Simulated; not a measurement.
# PdOTe: a single-point run

Aim: a sound single-point run of PdOTe. The structure is shown as the input types it. The cell is built on a prototype (Janus 2H monolayer) and needn't be the phase found in nature.

Method: density functional or hybrid calculation with the settings of its input, plane waves (as first typed).

## (1) Starting point

Symmetry: P3m1, No. 156, trigonal system. The conventional cell has a = 3.256 Å, b = 3.256 Å, c = 30.035 Å, α = 90.00°, β = 90.00°, γ = 120.00°. Pd (site symmetry 3m) has 3 O at 2.09 Å and 3 Te at 2.88 Å as nearest neighbours. O (site symmetry 3m) is surrounded by 3 Pd at 2.09 Å. Te (site symmetry 3m) has 3 Pd at 2.88 Å and 6 Te at 3.26 Å as nearest neighbours.

The input asks for a charge of +2 e on the cell.

Coordinates:

```
CELL_PARAMETERS angstrom
3.25587 0.00000 0.00000
-1.62794 2.81967 0.00000
0.00000 0.00000 30.03516
ATOMIC_POSITIONS crystal
Pd 0.33333 0.66667 0.31371
O 0.66667 0.33333 0.34396
Te 0.66667 0.33333 0.24127
```

## (2) The calculation

Contents of input.yaml:

```yaml
crystal:
  lattice:
    - [3.2558741785, 0.0, 0.0]
    - [-1.6279370892, 2.8196697502, 0.0]
    - [0.0, 0.0, 30.0351639208]
  atoms:
    - { symbol: Pd, position: [0.3333333333, 0.6666666667, 0.3137123627] }
    - { symbol: O, position: [0.6666666667, 0.3333333333, 0.3439610586] }
    - { symbol: Te, position: [0.6666666667, 0.3333333333, 0.2412728962] }
  periodic: [true, true, false]
kpoints:
  mp_grid: { grid: [6, 6, 1] }
hamiltonian:
  xc: pbe
scf:
  occupations: { method: fermi_dirac, width: 0.02 }
  n_extra_bands: 4
  max_iter: 73
output:
  forces: true
  stress: true
  eigenvalues: true
total_charge: 2
```

Launch:

```bash
$ dft run input.yaml --threads 4 --pin off --max-ram 4608MiB --backend cpu --events-out ev --progress --plain --runs-dir out
```

What it wrote (excerpt; [...] marks lines left out):

```text
Warning: RAYON_NUM_THREADS=4 ignored (pool sized by the plan → 4); use --threads N
scf.n_extra_bands = 4 over 19 filled bands (N_el = 38.0): the run solves 23 bands
[...]
Pseudopotentials: kind: paw
Pseudopotential: Pd, paw, valence charge 18, recommended cutoff 420 eV (normal), Pd.paw
Pseudopotential: O, paw, valence charge 6, recommended cutoff 420 eV (normal), O.paw
Pseudopotential: Te, paw, valence charge 16, recommended cutoff 420 eV (normal), Te.paw
Functional definition: PBE
[...]
Crystal: 3 atoms, lattice volume = 275.738 Å³
Basis set: ecut = 420 eV, 5513 PW (Γ), exchange–correlation on 48×48×432 points (8 copies of the dense FFT grid, shifted against one another)
Bands: 23, of which v1, the nominal top of the filled ones, is band 19 counted from 1 (18 counted from 0)
Symmetry: 6 space group operations
Space group: P3m1 (ITA 156), of the structure as read, at distance tolerance 6.5e-5 Å
k-points: 7 of 36 (time reversal used)
[...]
SCF iter   1: F=—  HF=-14592.609354 eV  |F-HF|=—  |Δ(HF+E_count)|=         —  Δρ=1.69e-1  dr2=1.61e2  ethr=1.77e-3  ⟨swp⟩=69.6  Hψ=5749  notcnv=0
[...]
SCF iter  14: F=-14550.974862 eV  HF=-14550.974862 eV  |F-HF|=1.45e-7  |Δ(HF+E_count)|=   2.26e-8  Δρ=2.29e-6  dr2=2.41e-8  ethr=2.63e-10  ⟨swp⟩=38.4  Hψ=2674  notcnv=0
[...]
SCF converged after 14 iterations
Free energy (F): -14550.974862 eV
[...]
E sigma→0 (E₀):  -14550.971020 eV
Entropy (-TS):   -0.007685 eV (-2.562 meV/atom)
Fermi energy:    37.687702 eV
[...]
--- Forces (eV/Å), atoms counted from 1 ---
  atom   1  Pd     0.00000000     0.00000000     6.00139883
  atom   2  O     -0.00000000    -0.00000000     4.01764863
  atom   3  Te     0.00000000     0.00000000   -10.01942587
[...]
--- 2D stress c σ (N/m, compression-positive) ---
      -88.798953      -0.000000      -0.000000
       -0.000000     -88.798953       0.000000
        0.000000       0.000000       0.000000
  P = ½ c Tr σ = -88.7990 N/m
--- Band table (eV; the first three rows and the last of 7) ---
  k-point 0: bands = ["-47.4507", "-13.1795", "-13.1795", "-12.9463", "-0.0497", "-0.0380", "-0.0380", "-0.0220", "-0.0220", "19.8985", "24.7195", "32.5425", "32.5425", "33.2858", "35.0200", "35.0200", "35.2746", "38.3439", "38.5627", "38.5627", "41.6362", "41.6362", "43.6060"]
[...]
```

Wall time 6.4 s (4 threads of Arm Neoverse N1, shared host); peak memory 0.57 GiB.

## (3) Can this be trusted?

This run ends as converged. It gives a largest force of 10.0 eV/Å, which is large; a structure far from rest gives such values too, whatever the setting.

In the input, total_charge is 2. The typed charge changes the electron count, so this is no longer the system that was meant.

Run again and compare: delete total_charge (the default then holds).

## (4) A check with that setting changed

Level of this run: DFT, PBE, plane waves, PAW.

Besides the cure, the input differs in scf.max_iter.

input.yaml, as its differences from that of step 2:

```diff
@@ -17,3 +17,2 @@
   n_extra_bands: 4
-  max_iter: 73
 output:
@@ -22,2 +21 @@
   eigenvalues: true
-total_charge: 2
```

Launch:

```bash
$ dft run input.yaml --threads 4 --pin off --max-ram 4608MiB --backend cpu --events-out ev --progress --plain --runs-dir out
```

Excerpt of the output:

```text
[...]
Basis set: ecut = 420 eV, 5513 PW (Γ), exchange–correlation on 48×48×432 points (8 copies of the dense FFT grid, shifted against one another)
[...]
k-points: 7 of 36 (time reversal used)
[...]
SCF iter   1: F=—  HF=-14516.918990 eV  |F-HF|=—  |Δ(HF+E_count)|=         —  Δρ=5.39e-3  dr2=3.92e-2  ethr=1.77e-3  ⟨swp⟩=18.0  Hψ=1504  notcnv=0
preconditioner: auto → LDOS  [insulator: Δε(μ)=0.079 eV  Ē_g=8.202 eV  σ=0.020 eV  W_gap=0.54  n_scr=18 (ndim 8)  ℏωp=10.5 eV  f_vac=0.780  D(μ)=10.56/eV (n_scr^D=102)  ε∞_Penn≈2.6  β→1.0]
SCF iter   2: F=—  HF=-14516.919039 eV  |F-HF|=—  |Δ(HF+E_count)|=   4.87e-5  Δρ=3.74e-3  dr2=7.97e-2  ethr=9.81e-5  ⟨swp⟩=4.0  Hψ=482  notcnv=0  defer=1
[...]
SCF iter  11: F=—  HF=-14516.915287 eV  |F-HF|=—  |Δ(HF+E_count)|=   2.32e-6  Δρ=1.37e-5  dr2=1.06e-6  ethr=2.51e-8  ⟨swp⟩=2.1  Hψ=223  notcnv=0  defer=1
SCF iter  12: F=-14516.915287 eV  HF=-14516.915287 eV  |F-HF|=1.11e-7  |Δ(HF+E_count)|=   2.54e-7  Δρ=3.48e-6  dr2=4.46e-8  ethr=2.50e-10  ⟨swp⟩=9.7  Hψ=1119  notcnv=0
[...]
SCF converged after 12 iterations
Free energy (F): -14516.915287 eV
[...]
E sigma→0 (E₀):  -14516.909280 eV
[...]
Fermi energy:    -5.495281 eV
[...]
  P = ½ c Tr σ = 1.2217 N/m
[...]
```

Run time: 3.3 s. Hardware: 4 threads of Arm Neoverse N1, shared host; peak memory 0.58 GiB.

```tsv
run	ending	energy change	gap (eV)	force (eV/Å)	cycles	time
first try	converged	not comparable	0.00	10.02	14	6.4 s
second try	converged	-	0.00	0.34	12	3.3 s
```

## (5) What came out

| quantity | value |
| --- | --- |
| first try | converged, 14 SCF cycles |
| fault in the input | wrong charge |
| second try | converged, 12 SCF cycles |
| energy (zero set by the potentials) | -14516.9153 eV |
| gap on the mesh | none (metal on this mesh) |
| largest force | 0.341 eV/Å |

Both runs converge, but their results differ; on mending, the largest force goes from 10.02 to 0.34 eV/Å. Only the second answers the question as it was meant. The largest force in the second run is 0.341 eV/Å, so the atoms are not at their relaxed places.
